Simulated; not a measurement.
# An In vacancy in bixbyite In2O3, 79 atoms, charge 0

Aim: the barrier for an atom's jump, from a relaxed start and a climbing-image band; single points by other levels frame it (PBEsol and HSE06).

Method: density functional theory, PAW datasets, plane waves.

## (1) Starting point

79 atoms (31 In, 48 O); a = 10.161 Å, b = 10.161 Å, c = 10.161 Å, α = 90.00°, β = 90.00°, γ = 90.00°. All atoms were shaken off their sites by about 0.02 Å along each axis; atoms next to an added one may be pushed further to make room. Defect site 1: (0.534, 0.500, 0.250). Starting moments add up to 1 μB.

The runs, in order: (2) PBEsol relaxation at the single k point (¼, ¼, ¼), on 1 × NVIDIA H100 80GB HBM3 with 4 threads of AMD EPYC 7R13; (3) HSE06 single point at the single k point (¼, ¼, ¼), on 1 × NVIDIA H100 80GB HBM3 with 4 threads of AMD EPYC 7R13; (4) PBEsol band at the single k point (¼, ¼, ¼), on 1 × NVIDIA H100 80GB HBM3 with 4 threads of AMD EPYC 7R13; (5) HSE06 single point at the single k point (¼, ¼, ¼), on 1 × NVIDIA H100 80GB HBM3 with 4 threads of AMD EPYC 7R13.

## (2) Relaxing the atoms with PBEsol

Input file in.yaml:

```yaml
crystal:
  lattice:
    - [10.161438, 0.000000, 0.000000]
    - [0.000000, 10.161438, 0.000000]
    - [0.000000, 0.000000, 10.161438]
  atoms:
    - { symbol: In, position: [0.252615, 0.254105, 0.249736] }
    - { symbol: In, position: [0.465547, 0.998457, 0.253568] }
    - { symbol: In, position: [0.035732, 0.002671, 0.747998] }
    - { symbol: In, position: [0.250668, 0.465844, 0.998322] }
    - { symbol: In, position: [0.746340, 0.036346, 0.999390] }
    - { symbol: In, position: [0.001124, 0.250026, 0.466238] }
    - { symbol: In, position: [0.001023, 0.748005, 0.035072] }
    - { symbol: In, position: [0.038544, 0.501481, 0.251130] }
    - { symbol: In, position: [0.248223, 0.032207, 0.499474] }
    - { symbol: In, position: [0.493742, 0.251553, 0.037165] }
    - { symbol: In, position: [0.750292, 0.535750, 0.003658] }
    - { symbol: In, position: [0.251408, 0.966512, 0.001943] }
    - { symbol: In, position: [0.499080, 0.250189, 0.532809] }
    - { symbol: In, position: [0.532833, 0.998641, 0.753467] }
    - { symbol: In, position: [0.964827, 0.002690, 0.250696] }
    - { symbol: In, position: [0.748648, 0.254442, 0.250948] }
    - { symbol: In, position: [0.749759, 0.464249, 0.501888] }
    - { symbol: In, position: [0.247089, 0.532761, 0.501749] }
    - { symbol: In, position: [0.002041, 0.748747, 0.535789] }
    - { symbol: In, position: [0.998005, 0.251730, 0.964498] }
    - { symbol: In, position: [0.254373, 0.750543, 0.252374] }
    - { symbol: In, position: [0.503335, 0.750714, 0.466783] }
    - { symbol: In, position: [0.248421, 0.250194, 0.749492] }
    - { symbol: In, position: [0.465845, 0.497175, 0.747781] }
    - { symbol: In, position: [0.751832, 0.748649, 0.750463] }
    - { symbol: In, position: [0.256073, 0.747639, 0.751201] }
    - { symbol: In, position: [0.751334, 0.751036, 0.250846] }
    - { symbol: In, position: [0.750092, 0.246061, 0.747722] }
    - { symbol: In, position: [0.963254, 0.496503, 0.748919] }
    - { symbol: In, position: [0.749244, 0.964440, 0.501809] }
    - { symbol: In, position: [0.502246, 0.751225, 0.968340] }
    - { symbol: O, position: [0.387313, 0.150204, 0.385400] }
    - { symbol: O, position: [0.610142, 0.346453, 0.383059], spin: 0.167 }
    - { symbol: O, position: [0.109930, 0.154848, 0.618703] }
    - { symbol: O, position: [0.381926, 0.390068, 0.154866], spin: 0.167 }
    - { symbol: O, position: [0.384896, 0.610598, 0.349276], spin: 0.167 }
    - { symbol: O, position: [0.618323, 0.107545, 0.158331] }
    - { symbol: O, position: [0.155542, 0.383419, 0.387263] }
    - { symbol: O, position: [0.344355, 0.378894, 0.609321] }
    - { symbol: O, position: [0.153433, 0.619755, 0.107579] }
    - { symbol: O, position: [0.108159, 0.344228, 0.118013] }
    - { symbol: O, position: [0.121205, 0.109831, 0.344438] }
    - { symbol: O, position: [0.344803, 0.116397, 0.109646] }
    - { symbol: O, position: [0.607200, 0.656074, 0.118059], spin: 0.167 }
    - { symbol: O, position: [0.391926, 0.847427, 0.117983] }
    - { symbol: O, position: [0.842202, 0.883830, 0.111898] }
    - { symbol: O, position: [0.650253, 0.383303, 0.109809], spin: 0.167 }
    - { symbol: O, position: [0.883418, 0.110546, 0.842728] }
    - { symbol: O, position: [0.653089, 0.116033, 0.612069] }
    - { symbol: O, position: [0.844084, 0.119240, 0.387784] }
    - { symbol: O, position: [0.379110, 0.111456, 0.655126] }
    - { symbol: O, position: [0.891383, 0.347729, 0.616856] }
    - { symbol: O, position: [0.886560, 0.157424, 0.117392] }
    - { symbol: O, position: [0.880969, 0.387046, 0.344519] }
    - { symbol: O, position: [0.881493, 0.611175, 0.155933] }
    - { symbol: O, position: [0.110826, 0.845631, 0.884560] }
    - { symbol: O, position: [0.116175, 0.610053, 0.653895] }
    - { symbol: O, position: [0.122491, 0.388454, 0.845216] }
    - { symbol: O, position: [0.110215, 0.655130, 0.382754] }
    - { symbol: O, position: [0.616133, 0.890226, 0.344069] }
    - { symbol: O, position: [0.119546, 0.893272, 0.154564] }
    - { symbol: O, position: [0.350378, 0.879386, 0.390637] }
    - { symbol: O, position: [0.151640, 0.879682, 0.612032] }
    - { symbol: O, position: [0.344959, 0.621612, 0.890696] }
    - { symbol: O, position: [0.390803, 0.347175, 0.879430] }
    - { symbol: O, position: [0.609567, 0.157676, 0.881230] }
    - { symbol: O, position: [0.154025, 0.115751, 0.889905] }
    - { symbol: O, position: [0.889483, 0.653831, 0.880609] }
    - { symbol: O, position: [0.884392, 0.891224, 0.651515] }
    - { symbol: O, position: [0.652702, 0.879252, 0.890475] }
    - { symbol: O, position: [0.605493, 0.842749, 0.618560] }
    - { symbol: O, position: [0.388909, 0.657192, 0.618955] }
    - { symbol: O, position: [0.887317, 0.847590, 0.383714] }
    - { symbol: O, position: [0.618927, 0.610163, 0.846222] }
    - { symbol: O, position: [0.615764, 0.390764, 0.656550] }
    - { symbol: O, position: [0.379553, 0.887566, 0.848175] }
    - { symbol: O, position: [0.848736, 0.616361, 0.611726] }
    - { symbol: O, position: [0.651258, 0.618423, 0.390815], spin: 0.167 }
    - { symbol: O, position: [0.844384, 0.385303, 0.890378] }
  symmetry: { detect: false }
kpoints:
  mp_grid: { grid: [1, 1, 1], shift: [0.25, 0.25, 0.25] }
hamiltonian:
  xc: pbesol
magnetization:
  spin_polarized: true
scf:
  occupations: { method: fermi_dirac, width: 0.01 }
relax:
  f_tol: 0.03
  max_steps: 80
  escape_saddle: false
  adjacent_minimum: "off"
output:
  forces: true
  eigenvalues: true
  populations: true
```

Launch:

```
$ dft run in.yaml --threads 4 --pin off --max-ram 42750MiB --runs-dir r --events-out ev --progress --plain --backend cuda --devices 0, --max-vram 37GiB
```

Log:

```text
Pseudopotentials: kind: paw
Functional definition: PBEsol
  exchange = pbesol_x
  correlation = pbesol_c
Crystal: 79 atoms, lattice volume = 1049.217 Å³
Basis set: ecut = 420 eV, 20377 PW (Γ), exchange–correlation on 144×144×144 points (8 copies of the dense FFT grid, shifted against one another)
Bands: 426, of which v1, the nominal top of the filled ones, is band 346 counted from 1 (345 counted from 0)
Symmetry: 1 space group operations
k-points: 1
Non-local potential: In, projectors of the file, l = 0: 2, l = 1: 2, l = 2: 2, l = 3: 2
Non-local potential: O, projectors of the file, l = 0: 2, l = 1: 2, l = 2: 1
PAW form: soft (Blöchl's): semilocal exchange-correlation on the pseudo side does not see the compensation charge
PAW frozen core: In, regenerated for the run's functional, and the local potential with it (the file was generated under x = pbe(κ = 0.804, μ = 0.2195149727645171), c = pbe(β = 0.06672455060314922))
PAW frozen core: O, regenerated for the run's functional, and the local potential with it (the file was generated under x = pbe(κ = 0.804, μ = 0.2195149727645171), c = pbe(β = 0.06672455060314922))
PAW one-centre angular grid: In, 590 points (default); XC on 64 Gauss nodes
PAW one-centre angular grid: O, 110 points (default); XC on 64 Gauss nodes
Initial density: superposition of atomic densities (chi_scale 0.1, normalization cell, long waves kept (reshape's long-wave potential 0.42 eV rms))
Starting moments: Σ|m| = 1.002 μB on 6 of 79 sites
Initial wavefunctions: pseudopotential atomic-orbital guess
Functional: x = pbesol(κ = 0.804, μ = 0.12345679012345678), c = pbesol(β = 0.046)
SCF iter   1: F=—  HF=-198218.365629 eV  |F-HF|=—  |Δ(HF+E_count)|=         —  Δρ=3.69e-2 (↑3.55e-2 ↓3.69e-2)  dr2=4.71e1  dr2_m=1.62e-1  M=1.000 μB ∫|m|=1.156 μB  β_m=0.30  ethr=3.10e-3  ⟨swp⟩=6.0  Hψ=3126  notcnv=0
preconditioner: auto → Resta (q_TF=auto, 2.545 Å⁻¹)  ε∞=4.4  [insulator: Δε(μ)=0.030 eV  Ē_g=16.436 eV  σ=0.010 eV  W_gap=0.63  n_scr=256 (ndim 8)  ℏωp=30.1 eV  f_vac=0.007  D(μ)=29.92/eV (n_scr^D=202)  ε∞_Penn≈4.4]
spin=Collinear: Resta preconditioning applied to the charge; magnetization (m = ρ↑ − ρ↓) channel mixes plain (no charge-response kernel on spin).
SCF iter   2: F=—  HF=-198212.149492 eV  |F-HF|=—  |Δ(HF+E_count)|=    6.22e0  Δρ=3.14e-2 (↑2.44e-2 ↓3.14e-2)  dr2=2.42e1  dr2_m=1.10e0  M=2.909 μB ∫|m|=2.969 μB  β_m=0.30  ethr=3.10e-3  ⟨swp⟩=2.0  Hψ=1008  notcnv=0  defer=150
SCF iter   3: F=—  HF=-198210.171619 eV  |F-HF|=—  |Δ(HF+E_count)|=    1.98e0  Δρ=2.48e-2 (↑2.04e-2 ↓2.48e-2)  dr2=2.31e1  dr2_m=2.05e-1  M=1.005 μB ∫|m|=1.256 μB  β_m=0.30  ethr=3.10e-3  ⟨swp⟩=2.0  Hψ=1000  notcnv=0  defer=150
SCF iter   4: F=—  HF=-198208.769739 eV  |F-HF|=—  |Δ(HF+E_count)|=    1.40e0  Δρ=2.50e-2 (↑2.06e-2 ↓2.50e-2)  dr2=3.18e1  dr2_m=2.46e-1  M=1.000 μB ∫|m|=1.212 μB  β_m=0.30  ethr=3.10e-3  ⟨swp⟩=2.0  Hψ=1310  notcnv=0  defer=150
SCF iter   5: F=—  HF=-198207.252061 eV  |F-HF|=—  |Δ(HF+E_count)|=    1.52e0  Δρ=1.49e-2 (↑8.45e-3 ↓1.49e-2)  dr2=5.68e0  dr2_m=3.39e-1  M=2.403 μB ∫|m|=2.502 μB  β_m=0.30  ethr=3.10e-3  ⟨swp⟩=2.0  Hψ=988  notcnv=0  defer=150
SCF iter   6: F=—  HF=-198206.943422 eV  |F-HF|=—  |Δ(HF+E_count)|=   3.09e-1  Δρ=9.14e-3 (↑6.51e-3 ↓9.14e-3)  dr2=1.67e0  dr2_m=2.61e-1  M=2.881 μB ∫|m|=2.991 μB  β_m=0.30  ethr=8.22e-4  ⟨swp⟩=2.0  Hψ=1316  notcnv=0  defer=150
SCF iter   7: F=—  HF=-198206.918446 eV  |F-HF|=—  |Δ(HF+E_count)|=   2.50e-2  Δρ=9.36e-3 (↑4.72e-3 ↓9.36e-3)  dr2=1.63e0  dr2_m=2.76e-1  M=3.000 μB ∫|m|=3.154 μB  β_m=0.30  ethr=2.41e-4  ⟨swp⟩=2.0  Hψ=1319  notcnv=0  defer=150
SCF iter   8: F=—  HF=-198206.916616 eV  |F-HF|=—  |Δ(HF+E_count)|=   1.83e-3  Δρ=5.85e-3 (↑3.80e-3 ↓5.85e-3)  dr2=3.84e-1  dr2_m=1.57e-1  M=3.000 μB ∫|m|=3.190 μB  β_m=0.30  ethr=2.35e-4  ⟨swp⟩=2.0  Hψ=1148  notcnv=0  defer=150
SCF iter   9: F=—  HF=-198206.986449 eV  |F-HF|=—  |Δ(HF+E_count)|=   6.98e-2  Δρ=6.17e-3 (↑3.20e-3 ↓6.17e-3)  dr2=4.16e-1  dr2_m=1.49e-1  M=3.000 μB ∫|m|=3.224 μB  β_m=0.30  ethr=5.56e-5  ⟨swp⟩=2.0  Hψ=1316  notcnv=0  defer=150
SCF iter  10: F=—  HF=-198207.018023 eV  |F-HF|=—  |Δ(HF+E_count)|=   3.16e-2  Δρ=5.21e-3 (↑2.16e-3 ↓5.21e-3)  dr2=3.17e-1  dr2_m=9.88e-2  M=3.000 μB ∫|m|=3.257 μB  β_m=0.30  ethr=5.56e-5  ⟨swp⟩=2.0  Hψ=1155  notcnv=0  defer=150
SCF iter  11: F=—  HF=-198207.030009 eV  |F-HF|=—  |Δ(HF+E_count)|=   1.20e-2  Δρ=4.41e-3 (↑1.70e-3 ↓4.41e-3)  dr2=2.00e-1  dr2_m=6.88e-2  M=3.000 μB ∫|m|=3.279 μB  β_m=0.30  ethr=4.58e-5  ⟨swp⟩=2.0  Hψ=1316  notcnv=0  defer=150
SCF iter  12: F=—  HF=-198207.045319 eV  |F-HF|=—  |Δ(HF+E_count)|=   1.53e-2  Δρ=2.65e-3 (↑1.54e-3 ↓2.65e-3)  dr2=9.47e-2  dr2_m=2.47e-2  M=3.000 μB ∫|m|=3.294 μB  β_m=1.00  ethr=2.89e-5  ⟨swp⟩=2.0  Hψ=1020  notcnv=0  defer=150
SCF iter  13: F=—  HF=-198207.048870 eV  |F-HF|=—  |Δ(HF+E_count)|=   3.55e-3  Δρ=3.19e-3 (↑9.61e-4 ↓3.19e-3)  dr2=1.08e-1  dr2_m=2.73e-2  M=3.000 μB ∫|m|=3.341 μB  β_m=0.30  ethr=1.37e-5  ⟨swp⟩=2.5  Hψ=1459  notcnv=0  defer=150
SCF iter  14: F=—  HF=-198207.052870 eV  |F-HF|=—  |Δ(HF+E_count)|=   4.00e-3  Δρ=2.15e-3 (↑6.58e-4 ↓2.15e-3)  dr2=4.35e-2  dr2_m=1.60e-2  M=3.000 μB ∫|m|=3.344 μB  β_m=0.30  ethr=1.37e-5  ⟨swp⟩=2.0  Hψ=1019  notcnv=0  defer=150
SCF iter  15: F=—  HF=-198207.057781 eV  |F-HF|=—  |Δ(HF+E_count)|=   4.91e-3  Δρ=1.77e-3 (↑5.98e-4 ↓1.77e-3)  dr2=4.10e-2  dr2_m=8.92e-3  M=3.000 μB ∫|m|=3.345 μB  β_m=0.30  ethr=6.29e-6  ⟨swp⟩=2.0  Hψ=1022  notcnv=0  defer=150
Mixer restart at iter 15: flushing history
spin-set hold released at iteration 15 (site moments' squared step at or under half its running peak, from the soft ceiling on): the magnetisation degrees of freedom join the quasi-Newton model from the next iteration; the mixer history was flushed
SCF iter  16: F=—  HF=-198207.067830 eV  |F-HF|=—  |Δ(HF+E_count)|=   1.00e-2  Δρ=4.05e-3 (↑6.01e-4 ↓4.05e-3)  dr2=3.08e-1  dr2_m=3.51e-2  M=3.000 μB ∫|m|=3.355 μB  β_m=0.13  ethr=5.94e-6  ⟨swp⟩=2.0  Hψ=1319  notcnv=0  defer=150  recentre
SCF iter  17: F=—  HF=-198207.061690 eV  |F-HF|=—  |Δ(HF+E_count)|=   6.14e-3  Δρ=1.20e-3 (↑5.09e-4 ↓1.20e-3)  dr2=1.79e-2  dr2_m=4.85e-3  M=3.000 μB ∫|m|=3.348 μB  β_m=0.11  ethr=5.94e-6  ⟨swp⟩=2.0  Hψ=1313  notcnv=0  defer=150
SCF iter  18: F=—  HF=-198207.053422 eV  |F-HF|=—  |Δ(HF+E_count)|=   8.27e-3  Δρ=5.95e-4 (↑4.27e-4 ↓5.95e-4)  dr2=2.03e-3  dr2_m=1.96e-3  M=3.000 μB ∫|m|=3.350 μB  β_m=0.04  ethr=2.59e-6  ⟨swp⟩=1.5  Hψ=778  notcnv=0  defer=150
SCF iter  19: F=—  HF=-198207.053757 eV  |F-HF|=—  |Δ(HF+E_count)|=   3.34e-4  Δρ=3.99e-4 (↑3.60e-4 ↓3.99e-4)  dr2=6.53e-4  dr2_m=1.19e-3  M=3.000 μB ∫|m|=3.352 μB  β_m=0.16  ethr=2.94e-7  ⟨swp⟩=2.0  Hψ=1005  notcnv=0  defer=150
SCF iter  20: F=—  HF=-198207.054674 eV  |F-HF|=—  |Δ(HF+E_count)|=   9.18e-4  Δρ=4.78e-4 (↑1.13e-4 ↓4.78e-4)  dr2=2.44e-3  dr2_m=7.31e-4  M=3.000 μB ∫|m|=3.360 μB  β_m=0.15  ethr=9.46e-8  ⟨swp⟩=2.0  Hψ=1347  notcnv=0  defer=150
[... from here the SCF cycle lines were not kept, up to the last twenty ...]
relax step   1: F+E_penalty+E_count = -198207.05470212 eV  Δ(F+E_penalty+E_count) = +0.000e0 eV  max|allowed force component| = 1.143e0 eV/Å  Δτ_max = 0.0000 Å  (27 SCF iters, dr2 threshold 2.25e-5 eV, accepted)
[... 5 lines left out ...]
relax step   2: F+E_penalty+E_count = -198207.89166697 eV  Δ(F+E_penalty+E_count) = -8.370e-1 eV  max|allowed force component| = 5.057e-1 eV/Å  Δτ_max = 0.1949 Å  (14 SCF iters, dr2 threshold 8.16e-5 eV, accepted)
[... 2 lines left out ...]
relax step   3: F+E_penalty+E_count = -198208.06104975 eV  Δ(F+E_penalty+E_count) = -1.694e-1 eV  max|allowed force component| = 1.353e-1 eV/Å  Δτ_max = 0.0775 Å  (14 SCF iters, dr2 threshold 1.60e-5 eV, accepted)
[... 2 lines left out ...]
relax step   4: F+E_penalty+E_count = -198208.06441651 eV  Δ(F+E_penalty+E_count) = -3.367e-3 eV  max|allowed force component| = 1.766e-1 eV/Å  Δτ_max = 0.0835 Å  (17 SCF iters, dr2 threshold 1.31e-6 eV, accepted)
[... 15 lines left out ...]
relax step   5: F+E_penalty+E_count = -198208.08272578 eV  Δ(F+E_penalty+E_count) = -1.831e-2 eV  max|allowed force component| = 2.728e-2 eV/Å  Δτ_max = 0.0342 Å  (14 SCF iters, dr2 threshold 2.23e-6 eV, accepted)
[... 7 lines left out ...]
relax step   6: F+E_penalty+E_count = -198208.08272600 eV  Δ(F+E_penalty+E_count) = -2.231e-7 eV  max|allowed force component| = 2.764e-2 eV/Å  Δτ_max = 0.0000 Å  (3 SCF iters, accepted)
SCF converged after 3 iterations
Magnetization: 2.9999 μB (347.0000 up, 344.0000 down)
Absolute magnetization: 3.3737 μB (∫|ρ↑−ρ↓|, with the PAW one-centre terms)
Spin contamination: 0.0114 ħ² per cell (⟨S²⟩ above its minimum at these occupations)
Per-site moments (μB) at R_I (Å): [(0.0013365665253085184, 0.8874582498503969), (0.0016286383866832748, 0.877207230950483), (0.0001414152867836536, 0.881743318830797), (0.001172156935886607, 0.8774778287574013), (0.00025279187103922354, 0.8802607185081213), (0.0006937831193490697, 0.8806674987899795), (0.0005515075349116934, 0.8802370610692367), (0.00020101788823322114, 0.8763066520191753), (0.000 [...]
Free energy (F): -198208.082726 eV
Harris-Foulkes:  -198208.082726 eV  (|F-HF|=1.98e-8)
Internal energy: -198208.078865 eV  (E = F + TS)
E sigma→0 (E₀):  -198208.080795 eV
Entropy (-TS):   -0.003861 eV (-0.049 meV/atom)
Fermi energy:    8.146693 eV
--- Per-component energies (eV) ---
  E_band       = -359.438484
  E_kinetic    = 15979.493781
  E_local      = -49826.925646  (includes V_loc(G=0)·N_el)
  E_nonlocal   = 13871.317723
  E_hartree    = 19253.484420
  E_xc         = -10056.898591
  E_vxc        = -7520.966387  (∫ρ·V_xc dr)
  E_paw        = -134096.288516  (= ΣΔE_a)
  E_vpaw       = -11369.439331  (= ΣTr[D̂ρ^β])
  E_aug_tail   = 0.115476  (compensation charges beyond the density's cutoff)
  E_ewald      = -53341.384308
  E_core_change = 9.006797  (= ΣΔE_core)
  E_smearing   = -0.003861  (= −TS)
  E_closure    = -0.000000  (closes the sum)
  Σ components = -198208.082726   (vs F -198208.082726, Δ=0.00e0)
--- Forces (eV/Å), atoms counted from 1 ---
  atom   1  In    -0.00532309    -0.00868086    -0.00777204
  atom   2  In     0.00133719    -0.00560503     0.00351214
[... 7 atoms left out ...]
  atom  10  In    -0.00524122    -0.00390432    -0.00140053
  atom  11  In    -0.00367929     0.00965102    -0.00458525
[... 1 atom left out ...]
  atom  13  In     0.00969998     0.00341180    -0.01634156
[... 2 atoms left out ...]
  atom  16  In    -0.00834450    -0.01353404     0.02015464
  atom  17  In     0.00007330    -0.01880856    -0.00452467
[... 9 atoms left out ...]
  atom  27  In    -0.01837181     0.00349594    -0.02763745
[... 2 atoms left out ...]
  atom  30  In    -0.00364969    -0.01833757    -0.00316062
  atom  31  In     0.00848451    -0.01472293     0.01803142
[... 1 atom left out ...]
  atom  33  O      0.00039895     0.00413746    -0.00926233
[... 1 atom left out ...]
  atom  35  O      0.00479922     0.00953079     0.00381785
  atom  36  O     -0.00359257    -0.00460035    -0.00122994
[... 7 atoms left out ...]
  atom  44  O      0.01272292     0.00560795    -0.00217072
[... 2 atoms left out ...]
  atom  47  O     -0.00158871     0.00610576    -0.00470426
[... 26 atoms left out ...]
  atom  74  O      0.01437094     0.00023426    -0.01389652
[... 3 atoms left out ...]
  atom  78  O      0.00659249    -0.00817632     0.02244437
[... 1 atom left out ...]
  max |Σ_I F_I| component: 2.40e-5 eV/Å
--- Band table (eV) ---
  k-point 0 ↑: bands = [... 333 lower levels ..., "7.7921", "7.8126", "7.8259", "7.8384", "7.8492", "7.8602", "7.8727", "7.8867", "7.9014", "7.9152", "7.9335", "7.9708", "7.9968", "8.0456", "10.2611", "11.6269", "11.6444", "11.7649", "12.6180", "12.6266", "12.7149", "13.1302", "13.1753", "13.1856", ... 69 higher levels ...]
[... 1 line left out ...]
--- Relaxed structure (6 steps of the walk, 6 accepted, 0 SCFs on fresh bases) ---
  F+E_penalty+E_count = -198208.08272600 eV   max|allowed force component| = 2.764e-2 eV/Å
  atoms:
    - { symbol: In, position: [0.25136393720579847, 0.2512499454125756, 0.2526847451352272] }
    - { symbol: In, position: [0.46665103411958947, 1.0000551520545935, 0.2504766169005346] }
[... 7 atoms left out ...]
    - { symbol: In, position: [0.49972075988691833, 0.2525023252953899, 0.036519400256385226] }
    - { symbol: In, position: [0.7471445070507259, 0.5392164826394673, 0.0032891237962461937] }
[... 4 atoms left out ...]
    - { symbol: In, position: [0.7489163848610828, 0.2512229875389661, 0.25127547260041067] }
[... 16 atoms left out ...]
    - { symbol: O, position: [0.621524950806648, 0.33195326270484443, 0.39211689519565884] }
[... 1 atom left out ...]
    - { symbol: O, position: [0.3789224403424699, 0.3875671137183749, 0.15281860952670487] }
    - { symbol: O, position: [0.3776599775338093, 0.6126707277852097, 0.34771452656698365] }
[... 7 atoms left out ...]
    - { symbol: O, position: [0.6206460933538118, 0.6680625028426604, 0.11011200035414712] }
[... 2 atoms left out ...]
    - { symbol: O, position: [0.6663404265053781, 0.3703155564190833, 0.09339293530460126] }
[... 30 atoms left out ...]
    - { symbol: O, position: [0.6671602929682513, 0.629440759901587, 0.4056772066354862] }
[... 1 atom left out; the next input holds them all, rounded ...]
--- Löwdin populations: 79 sites ---
  site symbol       q [e]    m [muB]
     0     In     11.8533    -0.0116
     1     In     11.8570    -0.0045
[... 7 atoms left out ...]
     9     In     11.8511    -0.0199
    10     In     11.8442    -0.0181
[... 4 atoms left out ...]
    15     In     11.8465    -0.0137
[... 16 atoms left out ...]
    32      O      6.6730     0.1716
[... 1 atom left out ...]
    34      O      6.5810     0.4170
    35      O      6.5696     0.4402
[... 7 atoms left out ...]
    43      O      6.6636     0.1982
[... 2 atoms left out ...]
    46      O      6.5713     0.4489
[... 30 atoms left out ...]
    77      O      6.5728     0.4443
[... 1 atom left out ...]
  spilling = 0.002969 (of n_electrons = 691.000000)
```

Run time: 16 s. Hardware: 1 × NVIDIA H100 80GB HBM3 with 4 threads of AMD EPYC 7R13, shared host; peak host memory 1.6 GiB.

Step by step:

```tsv
accepted step	energy change (eV)	largest force component (eV/Å)	SCF cycles
1	0.000	1.143	27
2	-0.837	0.506	14
3	-1.006	0.135	14
4	-1.010	0.177	17
5	-1.028	0.027	14
6	-1.028	0.028	3
```

Largest shifts, less the median shift:

```tsv
atom	shift (Å)	dx	dy	dz
O47	0.271	0.169	-0.135	-0.164
O78	0.252	0.167	0.109	0.154
O33	0.216	0.121	-0.151	0.095
O44	0.201	0.142	0.118	-0.078
In26	0.077	-0.072	0.025	-0.010
O36	0.071	-0.068	0.018	-0.013
O58	0.068	-0.062	0.017	0.021
In10	0.067	0.066	0.006	-0.003
```

The shell about the vacant site (Å):

```tsv
atom	before (Å)	after (Å)	own shift (Å)
O35	2.138	2.182	0.045
O36	2.139	2.195	0.078
O44	2.206	2.390	0.200
O33	2.205	2.407	0.209
O78	2.217	2.462	0.248
O47	2.198	2.465	0.268
In22	3.382	3.335	0.058
In11	3.351	3.337	0.048
```

Spacing of the frontier levels at the single k point (¼, ¼, ¼): 0.07 eV (8.112 to 8.178 eV). This point lies off Γ, so the spacing can exceed the gap by much.

Where the spin sits (Löwdin, μB): O47 +0.45, O78 +0.44, O36 +0.44, O35 +0.42, O44 +0.20, O33 +0.17.

[end of part 1 of 4]
